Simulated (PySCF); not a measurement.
**Ways to converge the SCF of GaSi (quartet)**

Do solver options change the result for GaSi (quartet), or only the number of cycles?

Program: PySCF 2.14.0. Level of theory: method and basis as typed in the scripts. These are calculated values, not measurements.

4 further runs of the same task are left out: 4 that didn't finish.

### 1 The system as given

GaSi (quartet): 2 atoms, charge 0, spin multiplicity 4.

Bond lengths: Ga1–Si2 2.204 Å.

### 2 The base run

input.py reads:

```python
from pyscf import gto, scf, mcscf

mol = gto.M(
    atom='Ga 0 0 0; Si 0 0 2.204',
    basis='cc-pvdz',
    charge=0,
    spin=3,
    symmetry=True,
    verbose=4,
)
mf = scf.ROHF(mol)
mf.kernel()
mc = mcscf.CASSCF(mf, 5, 3)
mc.kernel()
mc.analyze()
mf.dip_moment()
print('orbital energies (hartree):', mf.mo_energy[..., max(0, mol.nelec[1]-3):mol.nelec[0]+3].round(4))
```

The run is started by

```console
$ python input.py
```

Its log is not repeated here.

Base result: E(SCF) = -2212.081671 Eh, 12 cycles, E(CAS) − E(SCF) = -0.00427 Eh, μ = 1.17 D (of the SCF density).

The bond length is a typed value, not an optimised one. The quartet is typed in the script; nothing here shows that it is the ground state.

### 3 Convergence threshold 1e-11 hartree

Run 1 changes convergence threshold: default → 1e-11 hartree.

input.py, as its differences from that of step 2:

```diff
@@ -11,2 +11,3 @@
 mf = scf.ROHF(mol)
+mf.conv_tol = 1e-11
 mf.kernel()
```

The run is started by

```console
$ python input.py
```

The log of the run:

```text
PySCF version 2.14.0

[INPUT] verbose = 4
[INPUT] num. atoms = 2
[INPUT] num. electrons = 45
[INPUT] charge = 0
[INPUT] spin (= nelec alpha-beta = 2S) = 3
[INPUT] symmetry True subgroup None
[INPUT] Mole.unit = angstrom
[INPUT] Symbol           X                Y                Z      unit          X                Y                Z       unit  Magmom
[INPUT]  1 Ga     0.000000000000   0.000000000000   0.000000000000 AA    0.000000000000   0.000000000000   0.000000000000 Bohr   0.0
[INPUT]  2 Si     0.000000000000   0.000000000000   2.204000000000 AA    0.000000000000   0.000000000000   4.164956378541 Bohr   0.0

nuclear repulsion = 104.202772023267
point group symmetry = Coov
symmetry origin: [0.         0.         1.29576421]
symmetry axis x: [1. 0. 0.]
symmetry axis y: [0. 1. 0.]
symmetry axis z: [0. 0. 1.]
num. orbitals of irrep A1 = 19
num. orbitals of irrep E1x = 10
num. orbitals of irrep E1y = 10
num. orbitals of irrep E2x = 3
num. orbitals of irrep E2y = 3
number of shells = 11
number of NR pGTOs = 118
number of NR cGTOs = 45
basis = cc-pvdz
ecp = {}

******** <class 'pyscf.scf.hf_symm.SymAdaptedROHF'> ********
method = SymAdaptedROHF
initial guess = minao
damping factor = 0
level_shift factor = 0
DIIS = <class 'pyscf.scf.diis.CDIIS'>
diis_start_cycle = 1
diis_space = 8
diis_damp = 0
SCF conv_tol = 1e-11
SCF conv_tol_grad = None
SCF max_cycles = 50
direct_scf = True
direct_scf_tol = 1e-13
num. doubly occ = 21  num. singly occ = 3
Freeze 0 electrons in irreps []
    45 free electrons in irreps A1 E1x E1y E2x E2y
Set gradient conv threshold to 3.16228e-06
init E= -2211.58310807269
HOMO (A1) = -0.0739647550833853  LUMO (E1y) = 0.0577433341887058
cycle= 1 E= -2212.06796140101  delta_E= -0.485  |g|= 0.0991  |ddm|= 1.02
HOMO (A1) = -0.15419151807513  LUMO (E1y) = 0.0599102805535557
cycle= 2 E= -2212.08009994811  delta_E= -0.0121  |g|= 0.0431  |ddm|= 0.265
HOMO (E1y) = -0.132745831389908  LUMO (E1y) = 0.0711245342662472
cycle= 3 E= -2212.08137133854  delta_E= -0.00127  |g|= 0.0111  |ddm|= 0.0644
HOMO (E1y) = -0.132721986089327  LUMO (E1y) = 0.0719901894748496
cycle= 4 E= -2212.0816217597  delta_E= -0.00025  |g|= 0.00334  |ddm|= 0.0347
HOMO (E1y) = -0.132025886254155  LUMO (E1y) = 0.0710884817827544
cycle= 5 E= -2212.08164311952  delta_E= -2.14e-05  |g|= 0.00213  |ddm|= 0.00988
HOMO (E1y) = -0.132507668988711  LUMO (E1y) = 0.07111258524194
cycle= 6 E= -2212.08165281948  delta_E= -9.7e-06  |g|= 0.000991  |ddm|= 0.00502
HOMO (E1y) = -0.132520120493194  LUMO (E1y) = 0.0710288471502961
cycle= 7 E= -2212.08166210649  delta_E= -9.29e-06  |g|= 0.000668  |ddm|= 0.00665
HOMO (E1y) = -0.132494641139522  LUMO (E1y) = 0.0709825390025504
cycle= 8 E= -2212.08166853122  delta_E= -6.42e-06  |g|= 0.000353  |ddm|= 0.00783
HOMO (E1y) = -0.132546362892217  LUMO (E1y) = 0.0709321154780549
cycle= 9 E= -2212.08167057158  delta_E= -2.04e-06  |g|= 7.5e-05  |ddm|= 0.00663
HOMO (E1y) = -0.13254790101448  LUMO (E1y) = 0.0709221991643307
cycle= 10 E= -2212.08167061192  delta_E= -4.03e-08  |g|= 2.39e-05  |ddm|= 0.000714
HOMO (E1y) = -0.132544486270433  LUMO (E1y) = 0.070918523164598
cycle= 11 E= -2212.08167061364  delta_E= -1.71e-09  |g|= 5.81e-06  |ddm|= 0.00012
HOMO (E1y) = -0.132543893593318  LUMO (E1y) = 0.0709173014060003
cycle= 12 E= -2212.08167061379  delta_E= -1.47e-10  |g|= 1.68e-06  |ddm|= 3.69e-05
HOMO (E1y) = -0.132543189313153  LUMO (E1y) = 0.0709171656123863
cycle= 13 E= -2212.08167061379  delta_E= -6.82e-12  |g|= 2.06e-07  |ddm|= 6.93e-06
HOMO (E1y) = -0.132543215930337  LUMO (E1y) = 0.070917143991944
Extra cycle  E= -2212.0816706138  delta_E= -5.91e-12  |g|= 8.59e-08  |ddm|= 6.76e-07
converged SCF energy = -2212.0816706138

******** <class 'pyscf.mcscf.mc1step_symm.SymAdaptedCASSCF'> ********
CAS (3e+0e, 5o), ncore = 21, nvir = 19
max_cycle_macro = 50
max_cycle_micro = 4
conv_tol = 1e-07
conv_tol_grad = None
orbital rotation max_stepsize = 0.02
orbital rotation threshold for CI restart = 0.01
augmented hessian ah_max_cycle = 30
augmented hessian ah_conv_tol = 1e-12
augmented hessian ah_linear dependence = 1e-14
augmented hessian ah_level shift = 1e-08
augmented hessian ah_start_tol = 2.5
augmented hessian ah_start_cycle = 3
augmented hessian ah_grad_trust_region = 3
kf_trust_region = 3
kf_interval = 4
ci_response_space = 4
ci_grad_trust_region = 3
with_dep4 0
natorb = False
canonicalization = True
sorting_mo_energy = False
ao2mo_level = 2
internal_rotation = False
******** <class 'pyscf.fci.direct_spin1_symm.FCISolver'> ********
max. cycles = 50
conv_tol = 1e-08
davidson only = False
linear dependence = 1e-12
level shift = 0.001
max iter space = 12
nroots = 1
pspace_size = 400
spin = None
CI wfn symmetry = None
Symmetries of active orbitals: A1 E1x E1y E1x E1y
Active space CI wfn symmetry = A2
CASCI E = -2212.08345312627  S^2 = 3.7500000
Set conv_tol_grad to 0.000316228
macro iter   1 ( 21 JK    4 micro), CASSCF E = -2212.08575012533  dE = -2.29699906e-03  S^2 = 3.7500000
               |grad[o]|=0.00535  |grad[c]|=0.0034  |ddm|=0.0155  |maxRot[o]|=0.313
macro iter   2 ( 12 JK    4 micro), CASSCF E = -2212.08593597322  dE = -1.85847897e-04  S^2 = 3.7500000
               |grad[o]|=0.00469  |grad[c]|=0.000545  |ddm|=0.0123  |maxRot[o]|=0.0687
macro iter   3 (  9 JK    4 micro), CASSCF E = -2212.08593714050  dE = -1.16728006e-06  S^2 = 3.7500000
               |grad[o]|=0.000533  |grad[c]|=0.000102  |ddm|=0.00264  |maxRot[o]|=0.00324
macro iter   4 (  3 JK    1 micro), CASSCF E = -2212.08593715594  dE = -1.54354893e-08  S^2 = 3.7500000
               |grad[o]|=7.61e-05  |grad[c]|=3.66e-05  |ddm|=0.000188  |maxRot[o]|=0.000229
1-step CASSCF converged in   4 macro ( 45 JK  13 micro) steps
CASSCF canonicalization
Density matrix diagonal elements [1.         0.98848996 0.98848996 0.01151004 0.01151004]
CASSCF energy = -2212.08593715594
CASCI E = -2212.08593715594  E(CI) = -1.66241226520788  S^2 = 3.7500000
Natural occ [1.         0.98912085 0.98912085 0.01087915 0.01087915]
Natural orbital (expansion on meta-Lowdin AOs) in CAS space
               #1        #2        #3        #4        #5
0 Ga 1s         -0.00051   0.00000   0.00000   0.00000   0.00000
0 Ga 2s         -0.00327   0.00000  -0.00000   0.00000  -0.00000
0 Ga 3s          0.01880  -0.00000  -0.00000  -0.00000  -0.00000
0 Ga 4s          0.31104   0.00000  -0.00000   0.00000   0.00000
0 Ga 5s          0.10218   0.00000   0.00000   0.00000   0.00000
0 Ga 2px         0.00000   0.00021  -0.00000   0.00048  -0.00000
0 Ga 2py         0.00000   0.00000   0.00021   0.00000   0.00048
0 Ga 2pz        -0.00057   0.00000  -0.00000   0.00000  -0.00000
0 Ga 3px         0.00000  -0.00353  -0.00000  -0.00429  -0.00000
0 Ga 3py         0.00000  -0.00000  -0.00353  -0.00000  -0.00429
0 Ga 3pz         0.00415  -0.00000  -0.00000  -0.00000  -0.00000
0 Ga 4px         0.00000   0.51767  -0.00000   0.80639   0.00000
0 Ga 4py        -0.00000  -0.00000   0.51767   0.00000   0.80639
0 Ga 4pz        -0.62853   0.00000   0.00000  -0.00000   0.00000
0 Ga 5px        -0.00000  -0.00495  -0.00000   0.01561   0.00000
0 Ga 5py        -0.00000  -0.00000  -0.00495   0.00000   0.01561
0 Ga 5pz         0.05257   0.00000   0.00000   0.00000   0.00000
0 Ga 3dxy       -0.00000   0.00000   0.00000   0.00000   0.00000
0 Ga 3dyz       -0.00000   0.00000  -0.00463   0.00000   0.00108
0 Ga 3dz^2       0.01318   0.00000  -0.00000   0.00000  -0.00000
0 Ga 3dxz        0.00000  -0.00463   0.00000   0.00108  -0.00000
0 Ga 3dx2-y2     0.00000   0.00000   0.00000   0.00000   0.00000
0 Ga 4dxy        0.00000   0.00000   0.00000   0.00000   0.00000
0 Ga 4dyz       -0.00000  -0.00000   0.08049   0.00000   0.16624
0 Ga 4dz^2      -0.04756   0.00000   0.00000   0.00000   0.00000
0 Ga 4dxz       -0.00000   0.08049  -0.00000   0.16624   0.00000
0 Ga 4dx2-y2     0.00000   0.00000   0.00000   0.00000   0.00000
1 Si 1s         -0.00010   0.00000  -0.00000   0.00000  -0.00000
1 Si 2s          0.00140  -0.00000   0.00000  -0.00000   0.00000
1 Si 3s          0.15919  -0.00000  -0.00000  -0.00000  -0.00000
1 Si 4s          0.07421  -0.00000  -0.00000  -0.00000  -0.00000
1 Si 2px        -0.00000  -0.00158   0.00000   0.00085   0.00000
1 Si 2py         0.00000   0.00000  -0.00158   0.00000   0.00085
1 Si 2pz        -0.00112  -0.00000  -0.00000  -0.00000  -0.00000
1 Si 3px         0.00000   0.84743   0.00000  -0.52768  -0.00000
1 Si 3py         0.00000   0.00000   0.84743  -0.00000  -0.52768
1 Si 3pz         0.67661   0.00000   0.00000   0.00000   0.00000
1 Si 4px        -0.00000   0.02772   0.00000   0.13931  -0.00000
1 Si 4py         0.00000   0.00000   0.02772  -0.00000   0.13931
1 Si 4pz        -0.00244   0.00000   0.00000   0.00000   0.00000
1 Si 3dxy        0.00000   0.00000   0.00000   0.00000   0.00000
1 Si 3dyz       -0.00000  -0.00000  -0.08104   0.00000  -0.15487
1 Si 3dz^2      -0.05936  -0.00000  -0.00000  -0.00000  -0.00000
1 Si 3dxz        0.00000  -0.08104  -0.00000  -0.15487   0.00000
1 Si 3dx2-y2    -0.00000   0.00000   0.00000   0.00000   0.00000
<mo_coeff-mcscf|mo_coeff-hf>  1      1        1.00000000
<mo_coeff-mcscf|mo_coeff-hf>  2      2        1.00000000
<mo_coeff-mcscf|mo_coeff-hf>  3      3        1.00000000
<mo_coeff-mcscf|mo_coeff-hf>  4      4        1.00000000
<mo_coeff-mcscf|mo_coeff-hf>  5      5        1.00000000
<mo_coeff-mcscf|mo_coeff-hf>  6      6        1.00000000
<mo_coeff-mcscf|mo_coeff-hf>  7      7        0.99999984
<mo_coeff-mcscf|mo_coeff-hf>  8      8        0.99999989
<mo_coeff-mcscf|mo_coeff-hf>  9      9        0.99999996
<mo_coeff-mcscf|mo_coeff-hf>  10     10       0.99999996
<mo_coeff-mcscf|mo_coeff-hf>  11     11       0.99999979
<mo_coeff-mcscf|mo_coeff-hf>  12     12       0.99999988
<mo_coeff-mcscf|mo_coeff-hf>  13     13       0.99999999
<mo_coeff-mcscf|mo_coeff-hf>  14     14       0.99999999
<mo_coeff-mcscf|mo_coeff-hf>  15     15       0.99999999
<mo_coeff-mcscf|mo_coeff-hf>  16     16       0.99999999
<mo_coeff-mcscf|mo_coeff-hf>  17     17       0.99999973
<mo_coeff-mcscf|mo_coeff-hf>  18     18       0.99999985
<mo_coeff-mcscf|mo_coeff-hf>  19     19       0.99999985
<mo_coeff-mcscf|mo_coeff-hf>  20     20       0.99999571
<mo_coeff-mcscf|mo_coeff-hf>  21     21       0.99942470
<mo_coeff-mcscf|mo_coeff-hf>  22     22       0.99942436
<mo_coeff-mcscf|mo_coeff-hf>  23     23       0.99992776
<mo_coeff-mcscf|mo_coeff-hf>  24     24       0.99992776
<mo_coeff-mcscf|mo_coeff-hf>  25     25       0.89934674
<mo_coeff-mcscf|mo_coeff-hf>  26     26       0.89934674
<mo_coeff-mcscf|mo_coeff-hf>  27     27       0.99999507
<mo_coeff-mcscf|mo_coeff-hf>  28     28       0.99996708
<mo_coeff-mcscf|mo_coeff-hf>  29     29       0.94212245
<mo_coeff-mcscf|mo_coeff-hf>  30     30       0.94212245
<mo_coeff-mcscf|mo_coeff-hf>  31     31       0.99995921
<mo_coeff-mcscf|mo_coeff-hf>  32     32       0.99995929
<mo_coeff-mcscf|mo_coeff-hf>  33     33       0.99995929
<mo_coeff-mcscf|mo_coeff-hf>  34     34       0.99997646
<mo_coeff-mcscf|mo_coeff-hf>  35     35       0.87324684
<mo_coeff-mcscf|mo_coeff-hf>  35     37      -0.42453471
<mo_coeff-mcscf|mo_coeff-hf>  36     36       0.87324684
<mo_coeff-mcscf|mo_coeff-hf>  36     38      -0.42453471
<mo_coeff-mcscf|mo_coeff-hf>  37     35       0.48415118
<mo_coeff-mcscf|mo_coeff-hf>  37     37       0.81097985
<mo_coeff-mcscf|mo_coeff-hf>  38     36       0.48415118
<mo_coeff-mcscf|mo_coeff-hf>  38     38       0.81097985
<mo_coeff-mcscf|mo_coeff-hf>  39     39       0.99998202
<mo_coeff-mcscf|mo_coeff-hf>  40     40       0.99995930
<mo_coeff-mcscf|mo_coeff-hf>  41     41       0.99995930
<mo_coeff-mcscf|mo_coeff-hf>  42     42       0.99999210
<mo_coeff-mcscf|mo_coeff-hf>  43     43       0.99990345
<mo_coeff-mcscf|mo_coeff-hf>  44     44       0.99990345
<mo_coeff-mcscf|mo_coeff-hf>  45     45       0.99999703
** Largest CI components **
  [alpha occ-orbitals] [beta occ-orbitals]            CI coefficient
  [0 1 2]              []                             -0.993836879035
  [0 3 4]              []                              0.103594511419
 ** Mulliken pop on meta-lowdin orthogonal AOs  **
 ** Mulliken pop  **
pop of  0 Ga 1s           2.00000
pop of  0 Ga 2s           1.99997
pop of  0 Ga 3s           1.99926
pop of  0 Ga 4s           1.64549
pop of  0 Ga 5s           0.01167
pop of  0 Ga 2px          2.00000
pop of  0 Ga 2py          2.00000
pop of  0 Ga 2pz          2.00000
pop of  0 Ga 3px          1.99994
pop of  0 Ga 3py          1.99994
pop of  0 Ga 3pz          1.99996
pop of  0 Ga 4px          0.27221
pop of  0 Ga 4py          0.27221
pop of  0 Ga 4pz          0.70435
pop of  0 Ga 5px          0.00005
pop of  0 Ga 5py          0.00005
pop of  0 Ga 5pz          0.00709
pop of  0 Ga 3dxy         1.99993
pop of  0 Ga 3dyz         1.99986
pop of  0 Ga 3dz^2        1.99950
pop of  0 Ga 3dxz         1.99986
pop of  0 Ga 3dx2-y2      1.99993
pop of  0 Ga 4dxy         0.00006
pop of  0 Ga 4dyz         0.00674
pop of  0 Ga 4dz^2        0.00462
pop of  0 Ga 4dxz         0.00674
pop of  0 Ga 4dx2-y2      0.00006
pop of  1 Si 1s           2.00000
pop of  1 Si 2s           1.99997
pop of  1 Si 3s           1.68581
pop of  1 Si 4s           0.00721
pop of  1 Si 2px          1.99999
pop of  1 Si 2py          1.99999
pop of  1 Si 2pz          1.99999
pop of  1 Si 3px          0.71340
pop of  1 Si 3py          0.71340
pop of  1 Si 3pz          0.92457
pop of  1 Si 4px          0.00098
pop of  1 Si 4py          0.00098
pop of  1 Si 4pz          0.00182
pop of  1 Si 3dxy         0.00000
pop of  1 Si 3dyz         0.00683
pop of  1 Si 3dz^2        0.00872
pop of  1 Si 3dxz         0.00683
pop of  1 Si 3dx2-y2      0.00000
 ** Mulliken atomic charges  **
charge of    0Ga =      0.07050
charge of    1Si =     -0.07050
Mulliken spin population analysis on meta-Lowdin AOs:
 ** Mulliken pop on meta-lowdin orthogonal AOs  **
 ** Mulliken pop  **
pop of  0 Ga 1s           0.00000
pop of  0 Ga 2s           0.00001
pop of  0 Ga 3s           0.00035
pop of  0 Ga 4s           0.09675
pop of  0 Ga 5s           0.01044
pop of  0 Ga 2px          0.00000
pop of  0 Ga 2py          0.00000
pop of  0 Ga 2pz          0.00000
pop of  0 Ga 3px          0.00001
pop of  0 Ga 3py          0.00001
pop of  0 Ga 3pz          0.00002
pop of  0 Ga 4px          0.27214
pop of  0 Ga 4py          0.27214
pop of  0 Ga 4pz          0.39504
pop of  0 Ga 5px          0.00003
pop of  0 Ga 5py          0.00003
pop of  0 Ga 5pz          0.00276
pop of  0 Ga 3dxy         0.00000
pop of  0 Ga 3dyz         0.00002
pop of  0 Ga 3dz^2        0.00017
pop of  0 Ga 3dxz         0.00002
pop of  0 Ga 3dx2-y2      0.00000
pop of  0 Ga 4dxy         0.00000
pop of  0 Ga 4dyz         0.00671
pop of  0 Ga 4dz^2        0.00226
pop of  0 Ga 4dxz         0.00671
pop of  0 Ga 4dx2-y2      0.00000
pop of  1 Si 1s           0.00000
pop of  1 Si 2s           0.00000
pop of  1 Si 3s           0.02534
pop of  1 Si 4s           0.00551
pop of  1 Si 2px          0.00000
pop of  1 Si 2py          0.00000
pop of  1 Si 2pz          0.00000
pop of  1 Si 3px          0.71336
pop of  1 Si 3py          0.71336
pop of  1 Si 3pz          0.45781
pop of  1 Si 4px          0.00097
pop of  1 Si 4py          0.00097
pop of  1 Si 4pz          0.00001
pop of  1 Si 3dxy         0.00000
pop of  1 Si 3dyz         0.00676
pop of  1 Si 3dz^2        0.00352
pop of  1 Si 3dxz         0.00676
pop of  1 Si 3dx2-y2      0.00000
 ** Mulliken atomic charges  **
charge of    0Ga =     29.93436
charge of    1Si =     12.06564
spop of 0 Ga 1s         0.00000
spop of 0 Ga 2s         0.00001
spop of 0 Ga 3s         0.00035
spop of 0 Ga 4s         0.09675
spop of 0 Ga 5s         0.01044
spop of 0 Ga 2px        0.00000
spop of 0 Ga 2py        0.00000
spop of 0 Ga 2pz        0.00000
spop of 0 Ga 3px        0.00001
spop of 0 Ga 3py        0.00001
spop of 0 Ga 3pz        0.00002
spop of 0 Ga 4px        0.27214
spop of 0 Ga 4py        0.27214
spop of 0 Ga 4pz        0.39504
spop of 0 Ga 5px        0.00003
spop of 0 Ga 5py        0.00003
spop of 0 Ga 5pz        0.00276
spop of 0 Ga 3dxy       0.00000
spop of 0 Ga 3dyz       0.00002
spop of 0 Ga 3dz^2      0.00017
spop of 0 Ga 3dxz       0.00002
spop of 0 Ga 3dx2-y2    0.00000
spop of 0 Ga 4dxy       0.00000
spop of 0 Ga 4dyz       0.00671
spop of 0 Ga 4dz^2      0.00226
spop of 0 Ga 4dxz       0.00671
spop of 0 Ga 4dx2-y2    0.00000
spop of 1 Si 1s         0.00000
spop of 1 Si 2s         0.00000
spop of 1 Si 3s         0.02534
spop of 1 Si 4s         0.00551
spop of 1 Si 2px        0.00000
spop of 1 Si 2py        0.00000
spop of 1 Si 2pz        0.00000
spop of 1 Si 3px        0.71336
spop of 1 Si 3py        0.71336
spop of 1 Si 3pz        0.45781
spop of 1 Si 4px        0.00097
spop of 1 Si 4py        0.00097
spop of 1 Si 4pz        0.00001
spop of 1 Si 3dxy       0.00000
spop of 1 Si 3dyz       0.00676
spop of 1 Si 3dz^2      0.00352
spop of 1 Si 3dxz       0.00676
spop of 1 Si 3dx2-y2    0.00000
Mulliken atomic spins:
spin of  0Ga =      1.06564
spin of  1Si =      1.93436
Dipole moment(X, Y, Z, Debye):  0.00000,  0.00000, -1.16535
orbital energies (hartree): [-1.2233 -0.6225 -0.3897 -0.1355 -0.1325 -0.1325  0.0709  0.0709  0.1573]
```

Run time: 2.1 s. Hardware: 1 thread, shared host.

This run: E(SCF) = -2212.081671 Eh (no change), 13 cycles, E(CAS) − E(SCF) = -0.00427 Eh, μ = 1.17 D (of the SCF density).

Natural occupations of the active orbitals: 1.00, 0.99, 0.99, 0.01, 0.01. All lie within 0.1 of a whole number.

(Continued in part 2 of 4.)
